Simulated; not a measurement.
# Ga2Sb3: a trial structure relaxed

Where does Ga2Sb3 go from the start given, A-type sesquioxide type (P-3m1, No. 164)?

Method: DFT PBE, scalar-relativistic, plane waves, PAW.

1 further run of the same task is left out (it didn't finish).

## 1. The structure to begin with

The structure is trigonal, space group P-3m1 (No. 164). Conventional cell: a = 4.417 Å, b = 4.417 Å, c = 6.872 Å, α = 90.00°, β = 90.00°, γ = 120.00°. Around Ga (site symmetry 3m) lie 7 Sb at 2.66 to 3.06 Å. Sb (site symmetry -3m) is surrounded by 6 Ga at 3.06 Å. Around Sb (site symmetry 3m) lie 4 Ga at 2.66 to 2.75 Å.

Structure file:

```
CELL_PARAMETERS angstrom
4.41700 0.00000 0.00000
-2.20850 3.82523 0.00000
0.00000 0.00000 6.87213
ATOMIC_POSITIONS crystal
Ga 0.33333 0.66667 0.24500
Ga 0.66667 0.33333 0.75500
Sb 0.00000 0.00000 0.00000
Sb 0.33333 0.66667 0.64500
Sb 0.66667 0.33333 0.35500
```

## 2. Quick check of gap, pressure and forces

The input, input.yaml:

```yaml
crystal:
  lattice:
    - [4.4169953555, 0.0, 0.0]
    - [-2.2084976778, 3.8252301863, 0.0]
    - [0.0, 0.0, 6.8721272917]
  atoms:
    - { symbol: Ga, position: [0.3333333333, 0.6666666667, 0.245] }
    - { symbol: Ga, position: [0.6666666667, 0.3333333333, 0.755] }
    - { symbol: Sb, position: [0.0, 0.0, 0.0] }
    - { symbol: Sb, position: [0.3333333333, 0.6666666667, 0.645] }
    - { symbol: Sb, position: [0.6666666667, 0.3333333333, 0.355] }
basis:
  ecutwfc: 420
kpoints:
  mp_grid: { grid: [6, 6, 4] }
hamiltonian:
  xc: pbe
scf:
  occupations: { method: gaussian, width: 0.1 }
  lower_state_search: "off"
output:
  forces: true
  stress: true
  eigenvalues: true
```

On the command line:

```console
$ dft run input.yaml --threads 1 --pin off --max-ram 2560MiB --backend cpu --events-out ev --progress --plain --runs-dir out
```

The log of the run, shortened:

```text
Warning: RAYON_NUM_THREADS=1 ignored (pool sized by the plan → 1); use --threads N
[...]
Pseudopotentials: kind: paw
Pseudopotential: Ga, paw, valence charge 13, recommended cutoff 420 eV (normal), Ga.paw
Pseudopotential: Sb, paw, valence charge 15, recommended cutoff 420 eV (normal), Sb.paw
Functional definition: PBE
[...]
Crystal: 5 atoms, lattice volume = 116.112 Å³
Basis set: ecut = 420 eV, 2297 PW (Γ), exchange–correlation on 60×60×96 points (8 copies of the dense FFT grid, shifted against one another)
Bands: 43, of which v1, the nominal top of the filled ones, is band 36 counted from 1 (35 counted from 0)
Symmetry: 12 space group operations
Space group: P-3m1 (ITA 164), of the structure as read, at distance tolerance 4.9e-5 Å
k-points: 24 of 144
[...]
SCF iter   1: F=—  HF=-27017.694414 eV  |F-HF|=—  |Δ(HF+E_count)|=         —  Δρ=2.53e-3  dr2=2.10e-2  ethr=1.77e-3  ⟨swp⟩=6.8  Hψ=4053  notcnv=0
[...]
SCF iter   8: F=-27017.685955 eV  HF=-27017.685955 eV  |F-HF|=3.31e-9  |Δ(HF+E_count)|=   7.49e-9  Δρ=2.32e-6  dr2=7.55e-9  ethr=1.41e-10  ⟨swp⟩=9.6  Hψ=4120  notcnv=0
[...]
SCF converged after 8 iterations
Free energy (F): -27017.685955 eV
[...]
E sigma→0 (E₀):  -27017.678465 eV
Entropy (-TS):   -0.014980 eV (-2.996 meV/atom)
Fermi energy:    11.489327 eV
[...]
--- Forces (eV/Å), atoms counted from 1 ---
  atom   1  Ga    -0.00000000     0.00000000    -1.54311538
  atom   2  Ga     0.00000000     0.00000000     1.54311538
  atom   3  Sb    -0.00000000     0.00000000     0.00000000
  atom   4  Sb    -0.00000000     0.00000000     0.19956701
  atom   5  Sb     0.00000000    -0.00000000    -0.19956701
[...]
--- Stress (GPa, compression-positive) ---
       12.220371       0.000000      -0.000000
        0.000000      12.220371      -0.000000
        0.000000      -0.000000       9.895818
  P = ⅓ Tr σ = 11.4455 GPa (114.455 kbar)
--- Band table (eV; the first three rows and the last of 24) ---
[...]
```

It took 7.4 s on 1 thread of Intel Xeon Platinum 8259CL at 2.50GHz (Skylake/Cascade Lake), shared host; peak memory 0.48 GiB.

Read-out: pressure 11.4 GPa, largest force 1.54 eV/Å, gap on this mesh none (metal). With stress or forces this large, a rough relaxation on a coarse mesh goes ahead of the careful one.

## 3. Rough relaxation on the coarse mesh

Changes to input.yaml since step 2:

```diff
@@ -24 +24,6 @@
   eigenvalues: true
+relax:
+  adjacent_minimum: "off"
+  f_tol: 0.04
+  max_steps: 70
+  cell: { stress_tol: 0.4 }
```

On the command line:

```console
$ dft run input.yaml --threads 1 --pin off --max-ram 2560MiB --backend cpu --events-out ev --progress --plain --runs-dir out
```

The log of the run:

```text
Warning: RAYON_NUM_THREADS=1 ignored (pool sized by the plan → 1); use --threads N
Engine: dft, x86_64-unknown-linux-gnu
Pseudopotentials: kind: paw
Pseudopotential: Ga, paw, valence charge 13, recommended cutoff 420 eV (normal), Ga.paw
Pseudopotential: Sb, paw, valence charge 15, recommended cutoff 420 eV (normal), Sb.paw
Functional definition: PBE
  parameter kappa = 0.804
  parameter beta = 0.06672455060314922
  exchange = pbe_x(kappa = kappa, mu = beta*pi^2/3)
  correlation = pbe_c(beta = beta)
Crystal: 5 atoms, lattice volume = 116.112 Å³
Basis set: ecut = 420 eV, 2297 PW (Γ), exchange–correlation on 60×60×96 points (8 copies of the dense FFT grid, shifted against one another)
Bands: 43, of which v1, the nominal top of the filled ones, is band 36 counted from 1 (35 counted from 0)
Symmetry: 12 space group operations
Space group: P-3m1 (ITA 164), of the structure as read, at distance tolerance 4.9e-5 Å
k-points: 24 of 144
Non-local potential: Ga, projectors of the file, l = 0: 2, l = 1: 2, l = 2: 3, l = 3: 1
Non-local potential: Sb, projectors of the file, l = 0: 2, l = 1: 2, l = 2: 2, l = 3: 2
PAW form: soft (Blöchl's): semilocal exchange-correlation on the pseudo side does not see the compensation charge
PAW one-centre angular grid: Ga, 590 points (default); XC on 64 Gauss nodes
PAW one-centre angular grid: Sb, 590 points (default); XC on 64 Gauss nodes
Initial density: superposition of atomic densities (neutral atoms: chi_scale 0, normalization atom), corrected by the library's trained network
Initial wavefunctions: pseudopotential atomic-orbital guess
Functional: x = pbe(κ = 0.804, μ = 0.2195149727645171), c = pbe(β = 0.06672455060314922)
SCF iter   1: F=—  HF=-27017.694413 eV  |F-HF|=—  |Δ(HF+E_count)|=         —  Δρ=2.53e-3  dr2=2.10e-2  ethr=1.77e-3  ⟨swp⟩=6.8  Hψ=4053  notcnv=0
preconditioner: auto → LDOS  [metal: Δε(μ)=0.051 eV  Ē_g=13.174 eV  σ=0.100 eV  W_gap=0.28  n_scr=34 (ndim 8)  ℏωp=22.1 eV  f_vac=0.013  D(μ)=2.90/eV (n_scr^D=22)  β→1.0]
SCF iter   2: F=—  HF=-27017.688329 eV  |F-HF|=—  |Δ(HF+E_count)|=   6.08e-3  Δρ=2.19e-3  dr2=3.81e-3  ethr=2.96e-5  ⟨swp⟩=2.0  Hψ=1846  notcnv=0  defer=1
SCF iter   3: F=—  HF=-27017.686709 eV  |F-HF|=—  |Δ(HF+E_count)|=   1.62e-3  Δρ=9.46e-4  dr2=1.16e-3  ethr=5.37e-6  ⟨swp⟩=2.0  Hψ=1611  notcnv=0  defer=2
SCF iter   4: F=—  HF=-27017.686055 eV  |F-HF|=—  |Δ(HF+E_count)|=   6.54e-4  Δρ=3.67e-4  dr2=3.23e-4  ethr=1.63e-6  ⟨swp⟩=2.0  Hψ=1458  notcnv=0  defer=2
SCF iter   5: F=—  HF=-27017.685971 eV  |F-HF|=—  |Δ(HF+E_count)|=   8.37e-5  Δρ=1.39e-4  dr2=3.11e-5  ethr=4.55e-7  ⟨swp⟩=3.0  Hψ=1725  notcnv=0  defer=1
SCF iter   6: F=—  HF=-27017.685955 eV  |F-HF|=—  |Δ(HF+E_count)|=   1.62e-5  Δρ=3.48e-5  dr2=3.98e-6  ethr=4.39e-8  ⟨swp⟩=2.4  Hψ=1749  notcnv=0  defer=1
SCF iter   7: F=—  HF=-27017.685955 eV  |F-HF|=—  |Δ(HF+E_count)|=   5.74e-7  Δρ=9.76e-6  dr2=1.46e-7  ethr=5.61e-9  ⟨swp⟩=2.0  Hψ=1846  notcnv=0  defer=1
SCF iter   8: F=-27017.685955 eV  HF=-27017.685955 eV  |F-HF|=3.30e-9  |Δ(HF+E_count)|=   7.38e-9  Δρ=2.32e-6  dr2=7.55e-9  ethr=1.41e-10  ⟨swp⟩=9.6  Hψ=4122  notcnv=0
SCF 1 converged in 8 iterations: F = -27017.685955 eV  dr2 = 7.55e-9
relax step   1: F+E_penalty+E_count = -27017.68595464 eV  Δ(F+E_penalty+E_count) = +0.000e0 eV  max|allowed force component| = 1.543e0 eV/Å  Δτ_max = 0.0000 Å  P = +11.446 GPa  Ω = 116.112 Å³  (8 SCF iters, dr2 threshold 1.00e-7 eV, accepted)
Crystal: 5 atoms, lattice volume = 131.591 Å³
Basis set: ecut = 420 eV, 2549 PW (Γ), exchange–correlation on 60×60×96 points (8 copies of the dense FFT grid, shifted against one another)
Initial density: handed on by an earlier stage of this run
Initial wavefunctions: those handed on with the density
iter 1 solved again at ethr=3.19e-4 eV; its pass at ethr=3.10e-3 eV (dr2=2.26e-1 eV) is discarded
SCF iter   1: F=—  HF=-27018.554694 eV  |F-HF|=—  |Δ(HF+E_count)|=         —  Δρ=1.10e-2  dr2=2.26e-1  ethr=3.19e-4  ⟨swp⟩=1.1  Hψ=6432  notcnv=0
preconditioner: auto → LDOS  [metal: Δε(μ)=0.034 eV  Ē_g=12.602 eV  σ=0.100 eV  W_gap=0.19  n_scr=34 (ndim 8)  ℏωp=20.7 eV  f_vac=0.033  D(μ)=4.12/eV (n_scr^D=34)  β→1.0]
SCF iter   2: F=—  HF=-27018.533708 eV  |F-HF|=—  |Δ(HF+E_count)|=   2.10e-2  Δρ=5.43e-3  dr2=4.95e-2  ethr=3.19e-4  ⟨swp⟩=3.1  Hψ=1975  notcnv=0
SCF iter   3: F=—  HF=-27018.521630 eV  |F-HF|=—  |Δ(HF+E_count)|=   1.21e-2  Δρ=2.12e-3  dr2=1.42e-2  ethr=6.97e-5  ⟨swp⟩=2.1  Hψ=2083  notcnv=0  defer=6
SCF iter   4: F=—  HF=-27018.518937 eV  |F-HF|=—  |Δ(HF+E_count)|=   2.69e-3  Δρ=8.80e-4  dr2=2.98e-3  ethr=2.00e-5  ⟨swp⟩=2.4  Hψ=1691  notcnv=0  defer=6
SCF iter   5: F=—  HF=-27018.518322 eV  |F-HF|=—  |Δ(HF+E_count)|=   6.15e-4  Δρ=2.57e-4  dr2=1.74e-4  ethr=4.20e-6  ⟨swp⟩=2.0  Hψ=1532  notcnv=0  defer=6
SCF iter   6: F=—  HF=-27018.518304 eV  |F-HF|=—  |Δ(HF+E_count)|=   1.81e-5  Δρ=8.76e-5  dr2=1.74e-5  ethr=2.45e-7  ⟨swp⟩=2.0  Hψ=1532  notcnv=0  defer=6
SCF iter   7: F=—  HF=-27018.518303 eV  |F-HF|=—  |Δ(HF+E_count)|=   5.84e-7  Δρ=3.01e-5  dr2=9.64e-7  ethr=2.45e-8  ⟨swp⟩=2.5  Hψ=1782  notcnv=0  defer=6
SCF iter   8: F=-27018.518304 eV  HF=-27018.518304 eV  |F-HF|=9.34e-9  |Δ(HF+E_count)|=   3.54e-7  Δρ=4.17e-6  dr2=2.44e-8  ethr=7.04e-10  ⟨swp⟩=8.0  Hψ=4794  notcnv=0
SCF 2 converged in 8 iterations: F = -27018.518304 eV  dr2 = 2.44e-8
relax step   2: F+E_penalty+E_count = -27018.51830353 eV  Δ(F+E_penalty+E_count) = -8.323e-1 eV  max|allowed force component| = 4.616e-1 eV/Å  Δτ_max = 0.1693 Å  P = +0.866 GPa  Ω = 131.591 Å³  energy of the carried Pulay correction = -4.146e-3 eV  (8 SCF iters, dr2 threshold 5.00e-7 eV, accepted)
Crystal: 5 atoms, lattice volume = 133.324 Å³
Basis set: ecut = 420 eV, 2621 PW (Γ), exchange–correlation on 60×60×96 points (8 copies of the dense FFT grid, shifted against one another)
iter 1 solved again at ethr=1.40e-4 eV; its pass at ethr=3.10e-3 eV (dr2=9.94e-2 eV) is discarded
SCF iter   1: F=—  HF=-27018.693440 eV  |F-HF|=—  |Δ(HF+E_count)|=         —  Δρ=6.77e-3  dr2=9.34e-2  ethr=1.40e-4  ⟨swp⟩=1.0  Hψ=5260  notcnv=0
preconditioner: auto → LDOS  [metal: Δε(μ)=0.034 eV  Ē_g=12.502 eV  σ=0.100 eV  W_gap=0.19  n_scr=34 (ndim 8)  ℏωp=20.6 eV  f_vac=0.024  D(μ)=3.87/eV (n_scr^D=22)  β→1.0]
SCF iter   2: F=—  HF=-27018.686290 eV  |F-HF|=—  |Δ(HF+E_count)|=   7.15e-3  Δρ=3.36e-3  dr2=2.18e-2  ethr=1.32e-4  ⟨swp⟩=3.0  Hψ=2142  notcnv=0
SCF iter   3: F=—  HF=-27018.680606 eV  |F-HF|=—  |Δ(HF+E_count)|=   5.68e-3  Δρ=1.05e-3  dr2=4.11e-3  ethr=3.07e-5  ⟨swp⟩=2.0  Hψ=2037  notcnv=0
SCF iter   4: F=—  HF=-27018.679908 eV  |F-HF|=—  |Δ(HF+E_count)|=   6.98e-4  Δρ=3.36e-4  dr2=4.95e-4  ethr=5.79e-6  ⟨swp⟩=2.0  Hψ=1814  notcnv=0
SCF iter   5: F=—  HF=-27018.679828 eV  |F-HF|=—  |Δ(HF+E_count)|=   8.07e-5  Δρ=1.18e-4  dr2=3.10e-5  ethr=6.97e-7  ⟨swp⟩=2.0  Hψ=1525  notcnv=0
SCF iter   6: F=—  HF=-27018.679822 eV  |F-HF|=—  |Δ(HF+E_count)|=   5.64e-6  Δρ=4.83e-5  dr2=3.99e-6  ethr=4.37e-8  ⟨swp⟩=2.0  Hψ=1526  notcnv=0
SCF iter   7: F=-27018.679821 eV  HF=-27018.679821 eV  |F-HF|=1.03e-7  |Δ(HF+E_count)|=   1.11e-6  Δρ=1.47e-5  dr2=2.13e-7  ethr=7.04e-10  ⟨swp⟩=5.6  Hψ=5307  notcnv=0
SCF 3 converged in 7 iterations: F = -27018.679821 eV  dr2 = 2.13e-7
relax step   3: F+E_penalty+E_count = -27018.67982099 eV  Δ(F+E_penalty+E_count) = -1.615e-1 eV  max|allowed force component| = 3.005e-1 eV/Å  Δτ_max = 0.1135 Å  P = -0.248 GPa  Ω = 133.324 Å³  energy of the carried Pulay correction = -4.578e-3 eV  (7 SCF iters, dr2 threshold 5.00e-7 eV, accepted)
[... from here on, the SCF cycles and remarks between the steps are left out ...]
relax step   4: F+E_penalty+E_count = -27018.74362065 eV  Δ(F+E_penalty+E_count) = -6.380e-2 eV  max|allowed force component| = 2.197e-1 eV/Å  Δτ_max = 0.0666 Å  P = +0.180 GPa  Ω = 131.752 Å³  energy of the carried Pulay correction = -4.186e-3 eV  (6 SCF iters, dr2 threshold 5.00e-7 eV, accepted)
relax step   5: F+E_penalty+E_count = -27018.81549410 eV  Δ(F+E_penalty+E_count) = -7.187e-2 eV  max|allowed force component| = 9.949e-2 eV/Å  Δτ_max = 0.1301 Å  P = +0.598 GPa  Ω = 131.645 Å³  energy of the carried Pulay correction = -4.159e-3 eV  (7 SCF iters, dr2 threshold 5.00e-7 eV, accepted)
relax step   6: F+E_penalty+E_count = -27018.84938826 eV  Δ(F+E_penalty+E_count) = -3.389e-2 eV  max|allowed force component| = 3.265e-2 eV/Å  Δτ_max = 0.1208 Å  P = +0.637 GPa  Ω = 135.021 Å³  energy of the carried Pulay correction = -4.996e-3 eV  (6 SCF iters, dr2 threshold 5.00e-7 eV, accepted)
relax step   7: F+E_penalty+E_count = -27018.84400439 eV  Δ(F+E_penalty+E_count) = +5.384e-3 eV  max|allowed force component| = 1.137e-1 eV/Å  Δτ_max = 0.0519 Å  P = -0.458 GPa  Ω = 139.604 Å³  energy of the carried Pulay correction = -6.096e-3 eV  (6 SCF iters, dr2 threshold 5.00e-7 eV, rejected (line search))
relax step   8: F+E_penalty+E_count = -27018.85494757 eV  Δ(F+E_penalty+E_count) = -5.559e-3 eV  max|allowed force component| = 2.737e-2 eV/Å  Δτ_max = 0.0168 Å  P = +0.115 GPa  Ω = 137.004 Å³  energy of the carried Pulay correction = -5.477e-3 eV  (8 SCF iters, accepted)
relax step   9: F+E_penalty+E_count = -27018.84972204 eV  Δ(F+E_penalty+E_count) = +5.226e-3 eV  max|allowed force component| = 1.720e-1 eV/Å  Δτ_max = 0.0633 Å  P = +0.276 GPa  Ω = 138.934 Å³  energy of the carried Pulay correction = -5.938e-3 eV  (8 SCF iters, rejected (line search))
relax step  10: F+E_penalty+E_count = -27018.85702313 eV  Δ(F+E_penalty+E_count) = -2.076e-3 eV  max|allowed force component| = 9.322e-3 eV/Å  Δτ_max = 0.0140 Å  P = -0.019 GPa  Ω = 138.068 Å³  energy of the carried Pulay correction = -5.732e-3 eV  (8 SCF iters, accepted)
Basis set: ecut = 420 eV, 2683 PW (Γ), exchange–correlation on 64×64×100 points (8 copies of the dense FFT grid, shifted against one another)
Initial wavefunctions: pseudopotential atomic-orbital guess (no wavefunctions were taken with the density)
iter 1 solved again at ethr=5.33e-7 eV; its pass at ethr=3.10e-3 eV (dr2=3.78e-4 eV) is discarded
SCF iter   1: F=—  HF=-27018.847523 eV  |F-HF|=—  |Δ(HF+E_count)|=         —  Δρ=1.09e-3  dr2=4.32e-5  ethr=5.33e-7  ⟨swp⟩=2.9  Hψ=6164  notcnv=0
preconditioner: auto → LDOS  [metal: Δε(μ)=0.014 eV  Ē_g=12.418 eV  σ=0.100 eV  W_gap=0.08  n_scr=34 (ndim 8)  ℏωp=20.2 eV  f_vac=0.021  D(μ)=2.88/eV (n_scr^D=22)  β→1.0]
SCF iter   2: F=—  HF=-27018.862056 eV  |F-HF|=—  |Δ(HF+E_count)|=   1.45e-2  Δρ=3.16e-5  dr2=2.80e-6  ethr=6.08e-8  ⟨swp⟩=2.2  Hψ=1301  notcnv=0
SCF iter   3: F=—  HF=-27018.862062 eV  |F-HF|=—  |Δ(HF+E_count)|=   6.10e-6  Δρ=1.23e-5  dr2=4.34e-7  ethr=3.95e-9  ⟨swp⟩=2.1  Hψ=1355  notcnv=0
SCF iter   4: F=—  HF=-27018.862063 eV  |F-HF|=—  |Δ(HF+E_count)|=   2.20e-7  Δρ=1.21e-5  dr2=2.12e-7  ethr=6.12e-10  ⟨swp⟩=2.0  Hψ=1888  notcnv=0
SCF iter   5: F=—  HF=-27018.862063 eV  |F-HF|=—  |Δ(HF+E_count)|=   1.01e-7  Δρ=2.45e-6  dr2=7.29e-9  ethr=2.98e-10  ⟨swp⟩=2.0  Hψ=1887  notcnv=0
SCF iter   6: F=-27018.862063 eV  HF=-27018.862063 eV  |F-HF|=8.51e-10  |Δ(HF+E_count)|=  8.37e-11  Δρ=9.57e-7  dr2=1.78e-9  ethr=4.51e-12  ⟨swp⟩=5.3  Hψ=3599  notcnv=0
SCF 11 converged in 6 iterations: F = -27018.862063 eV  dr2 = 1.78e-9
relax step  11: F+E_penalty+E_count = -27018.86206258 eV  Δ(F+E_penalty+E_count) = -5.039e-3 eV  max|allowed force component| = 9.276e-3 eV/Å  Δτ_max = 0.0000 Å  P = +0.008 GPa  Ω = 138.068 Å³  stress off target by 1.51e-1 GPa  SCF on the basis re-selected at this cell (its energy is not comparable with the rows above)  (6 SCF iters)
basis re-selected at this cell: Δ(F+E_penalty+E_count) = -5.039e-3 eV, ΔP = +0.027 GPa vs the last step (what re-selecting the basis moved, of the pressure what is left beyond the Pulay correction that the steps carried, after the strain that the cell walked since its last selection, with what the two solves' SCF thresholds leave and, on support functions, any second-order correction that the steps lacked; it is no measure of the basis error at this ecutwfc). The dense FFT grid was sized anew with the basis: this SCF ran on 32×32×50 points, the steps before it on 30×30×48, so part of this shift can come from that change (see relax.cell in the input reference). This SCF's stress stands 1.51e-1 GPa from its target on what of the cell is left free (relax.cell.stress_tol is 4.00e-1 GPa) and its largest allowed force component is 9.28e-3 eV/Å (relax.f_tol is 4.00e-2 eV/Å): within both
SCF converged after 6 iterations
Free energy (F): -27018.862063 eV
Harris-Foulkes:  -27018.862063 eV  (|F-HF|=8.51e-10)
Internal energy: -27018.847666 eV  (E = F + TS)
E sigma→0 (E₀):  -27018.854864 eV
Entropy (-TS):   -0.014397 eV (-2.879 meV/atom)
Fermi energy:    9.052655 eV
--- Per-component energies (eV) ---
  E_band       = -642.449891
  E_kinetic    = 847.022265
  E_local      = -8824.685757  (includes V_loc(G=0)·N_el)
  E_nonlocal   = 1928.984490
  E_hartree    = 4049.631842
  E_xc         = -552.886393
  E_vxc        = -403.120123  (∫ρ·V_xc dr)
  E_paw        = -17694.375630  (= ΣΔE_a)
  E_vpaw       = -2289.913225  (= ΣTr[D̂ρ^β])
  E_aug_tail   = -0.000238  (compensation charges beyond the density's cutoff)
  E_ewald      = -6772.538244
  E_smearing   = -0.014397  (= −TS)
  E_closure    = 0.000000  (closes the sum)
  Σ components = -27018.862063   (vs F -27018.862063, Δ=0.00e0)
--- Forces (eV/Å), atoms counted from 1 ---
  atom   1  Ga    -0.00000000    -0.00000000    -0.00596613
  atom   2  Ga     0.00000000     0.00000000     0.00596613
  atom   3  Sb     0.00000000     0.00000000     0.00000000
  atom   4  Sb    -0.00000000    -0.00000000    -0.00927611
  atom   5  Sb     0.00000000     0.00000000     0.00927611
  max |Σ_I F_I| component: 2.31e-17 eV/Å
--- Stress (GPa, compression-positive) ---
       -0.063778      -0.000000      -0.000000
       -0.000000      -0.063778      -0.000000
       -0.000000      -0.000000       0.150602
  P = ⅓ Tr σ = 0.0077 GPa (0.077 kbar)
--- Band table (eV; the first three rows and the last of 24) ---
  k-point 0: bands = ["-20.4532", "-20.4532", "-20.4094", "-20.4094", "-20.3609", "-20.3366", "-20.3366", "-20.3325", "-20.2962", "-20.2962", "-19.9766", "-19.9766", "-19.9420", "-19.9420", "-19.9325", "-5.9612", "-5.9596", "-5.9596", "-5.9545", "-5.9545", "-5.9486", "-5.9277", "-5.9277", "-5.9101", "-5.9101", "-3.0370", "-1.0543", "1.0518", "3.9893", "6.2186", "6.4730", "6.4730", "7.5614", "7.5614", "8.6957", "8.7722", "9.6856", "9.6856", "10.0004", "10.4004", "10.4004", "10.7830", "12.3012"]
  k-point 1: bands = ["-20.4532", "-20.4532", "-20.4094", "-20.4094", "-20.3609", "-20.3366", "-20.3366", "-20.3325", "-20.2962", "-20.2962", "-19.9766", "-19.9766", "-19.9420", "-19.9420", "-19.9325", "-5.9631", "-5.9602", "-5.9602", "-5.9540", "-5.9540", "-5.9463", "-5.9275", "-5.9275", "-5.9101", "-5.9101", "-2.9313", "-1.4346", "1.5885", "4.0441", "5.7179", "6.5138", "6.5138", "7.5982", "7.5982", "8.3870", "8.4831", "9.4101", "9.4101", "10.2144", "10.2144", "10.4011", "11.4822", "12.9846"]
  k-point 2: bands = ["-20.4532", "-20.4532", "-20.4094", "-20.4094", "-20.3609", "-20.3366", "-20.3366", "-20.3324", "-20.2962", "-20.2962", "-19.9766", "-19.9766", "-19.9419", "-19.9419", "-19.9325", "-5.9646", "-5.9608", "-5.9608", "-5.9536", "-5.9536", "-5.9444", "-5.9274", "-5.9274", "-5.9101", "-5.9101", "-2.7830", "-1.7849", "2.1235", "4.1856", "5.0575", "6.5575", "6.5575", "7.6384", "7.6384", "8.1742", "8.3397", "9.1779", "9.1779", "10.0557", "10.0557", "10.5651", "12.8893", "13.2061"]
  k-point 23: bands = ["-20.4619", "-20.3936", "-20.3936", "-20.3819", "-20.3819", "-20.3721", "-20.3614", "-20.3185", "-20.3185", "-20.2985", "-19.9757", "-19.9757", "-19.9423", "-19.9423", "-19.9314", "-5.9818", "-5.9550", "-5.9550", "-5.9498", "-5.9498", "-5.9395", "-5.9384", "-5.9223", "-5.9223", "-5.9119", "-0.7203", "-0.7203", "-0.1652", "2.3006", "2.3006", "4.2227", "6.8882", "6.8882", "7.8019", "7.8019", "7.9162", "9.3668", "10.8646", "10.8646", "12.2334", "12.2334", "13.3251", "13.5699"]
--- Relaxed structure (10 steps of the walk, 8 accepted, 1 SCFs on fresh bases) ---
  F+E_penalty+E_count = -27018.86206258 eV   max|allowed force component| = 9.276e-3 eV/Å   (the final SCF, on the basis selected at the relaxed cell)
  cell:  # Å, volume = 138.0676 Å³
    - [4.69789408251174, 3.070330409993751e-11, 1.6243129739103022e-17]
    - [-2.34894704128246, 4.068495619728403, 1.224891444630282e-28]
    - [2.527167139597002e-17, 1.4590606283775307e-17, 7.223617488980182]
  atoms:
    - { symbol: Ga, position: [0.33333333333333337, 0.6666666666666666, 0.1643985861418174] }
    - { symbol: Ga, position: [0.6666666666666667, 0.3333333333333333, 0.8356014138581827] }
    - { symbol: Sb, position: [1.0949241314140977e-33, 5.622202236712097e-35, -2.3821451251438998e-34] }
    - { symbol: Sb, position: [0.33333333333333337, 0.6666666666666666, 0.5910838642220312] }
    - { symbol: Sb, position: [0.6666666666666667, 0.3333333333333333, 0.4089161357779689] }
```

It took 88 s on 1 thread of Intel Xeon Platinum 8259CL at 2.50GHz (Skylake/Cascade Lake), shared host; peak memory 0.52 GiB.

Step by step:

```csv
step,energy from step 1 (eV/cell),largest force component (eV/Å),pressure (GPa),volume (Å³)
1,0.0000,1.5431,11.45,116.11
2,-0.8323,0.4616,0.87,131.59
3,-0.9939,0.3005,-0.25,133.32
4,-1.0577,0.2197,0.18,131.75
5,-1.1295,0.0995,0.60,131.65
6,-1.1634,0.0327,0.64,135.02
7,-1.1580,0.1137,-0.46,139.60
8,-1.1690,0.0274,0.12,137.00
9,-1.1638,0.1720,0.28,138.93
10,-1.1711,0.0093,-0.02,138.07
11,-1.1761,0.0093,0.01,138.07
```

Step 1 is the start. Step 11 repeats the geometry before it on a plane-wave basis chosen anew for that cell, so its energy need not be comparable with the rows above. Steps 7, 9 were tried and not accepted.

|  | before | after | change |
| --- | --- | --- | --- |
| a (Å) | 4.417 | 4.698 | +6.4 % |
| b (Å) | 4.417 | 4.698 | +6.4 % |
| c (Å) | 6.872 | 7.224 | +5.1 % |
| volume (Å³/atom) | 23.22 | 27.61 | +18.9 % |
| shortest distance (Å) | 2.660 | 2.961 | +11.3 % |
| space group (0.01 Å) | P-3m1 | P-3m1 | same |

The run keeps the 12 symmetry operations of the start, so it could not have lowered the symmetry.

(Part 1 of 2 ends here.)
